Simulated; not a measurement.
**OZn (charge +1): test of scalar relativity in Python**

The task is a test of scalar relativity, for OZn (charge +1).

Program: the Python package of the program. The levels of theory stand in the script. These are calculated values, not measurements.

## 1. The system

Bond lengths: Zn1–O2 1.890 Å.

No structure file is read: the coordinates are typed or built in the script.

## 2. The code

The input, ozn.py:

```python
"""OZn(+) with and without the spin-free two-component Hamiltonian."""

import dft
from ase import Atoms
import numpy as np


def main() -> None:
    atoms = Atoms(["Zn", "O"], positions=[
        (0.0, 0.0, 0.0),
        (0.0, 0.0, 1.89),
    ])
    molecule = dft.Crystal.molecule_from_ase(atoms)

    base = (
        molecule.calculation()
        .functional("b3lyp", dispersion="d4")
        .charge(1)
        .spin("collinear", total=1)
        .forces()
    )
    # a set contracted for a scalar-relativistic Hamiltonian goes with the relativistic run
    sets = {"none": "cc-pVTZ", "scalar": "cc-pVTZ-DK"}
    found = {kind: base.basis(gaussian=basis).pseudopotentials(relativity=kind).run().report for kind, basis in sets.items()}
    for kind, each in found.items():
        dipole = 4.803205 * np.linalg.norm(each["charge_distribution"]["dipole_moment_e_ang"])
        print(f"{kind:7s} E = {each['free_energy_ev']:.4f} eV  dipole {dipole:.3f} D  largest force component {np.abs(each['forces_ev_ang']).max():.4f} eV/A")
    print(f"relativity lowers the total energy by {found['none']['free_energy_ev'] - found['scalar']['free_energy_ev']:.3f} eV")


if __name__ == "__main__":
    main()
```

## 3. The input behind the calls

The package turns the script's settings into the engine's input (first run):

```yaml
crystal:
  periodic: [false, false, false]
  atoms:
    - { symbol: Zn, position_ang: [0.0, 0.0, 0.0] }
    - { symbol: O, position_ang: [0.0, 0.0, 1.89] }
basis:
  gaussian:
    orbitals: cc-pVTZ
hamiltonian:
  xc: b3lyp
  dispersion: d4
  pseudopotentials:
    relativity: none
magnetization:
  spin_polarized: true
  initial_magnetization: 1.0
total_charge: 1.0
output:
  forces: true
```

## 4. Launch

The run is started by

```sh
$ python ozn.py
```

The program printed:

```text
none    E = -50458.1404 eV  dipole 4.358 D  largest force component 1.2375 eV/A
scalar  E = -50908.2262 eV  dipole 4.128 D  largest force component 1.3744 eV/A
relativity lowers the total energy by 450.086 eV
```

Run time: 20 s. Hardware: 1 thread of Arm Neoverse V2, shared host; peak memory 0.33 GiB.

## 5. What changed from run to run

The engine's inputs for the other runs:

Run 2, against run 1:

```diff
@@ -8 +8 @@
-    orbitals: cc-pVTZ
+    orbitals: cc-pVTZ-DK
@@ -13 +13 @@
-    relativity: none
+    relativity: scalar
```

## 6. The runs side by side

From the records of these 2 runs:

```
run       basis  relativity  energy (eV)  <S²>  SCF cycles  CPU time (s)
  1     cc-pVTZ        none  -50458.1404  0.80          46           9.1
  2  cc-pVTZ-DK      scalar  -50908.2262  0.81          48           9.9
```

## 7. Outcome

| quantity | value |
| --- | --- |
| relativistic lowering of the total energy | 450.086 eV |
| runs compared | 2 |

**Reading.** Both runs converged, in 46 to 48 cycles. What to keep in mind:
- The geometry is a force-field or estimated start, not a minimum of this method. The basis set changes with the Hamiltonian (a set recontracted for scalar relativity), and most of the change in the total lies in the cores.
- The species is open-shell (spin multiplicity 2).
- An ion's dipole depends on the origin; the program takes it about the centre of nuclear charge.
- b3lyp holds the VWN-RPA fit, as in Gaussian; the form of ORCA and Turbomole is b3lyp5.
- The spin state was assumed, and another may lie lower. The dipole of an ion depends on the origin.
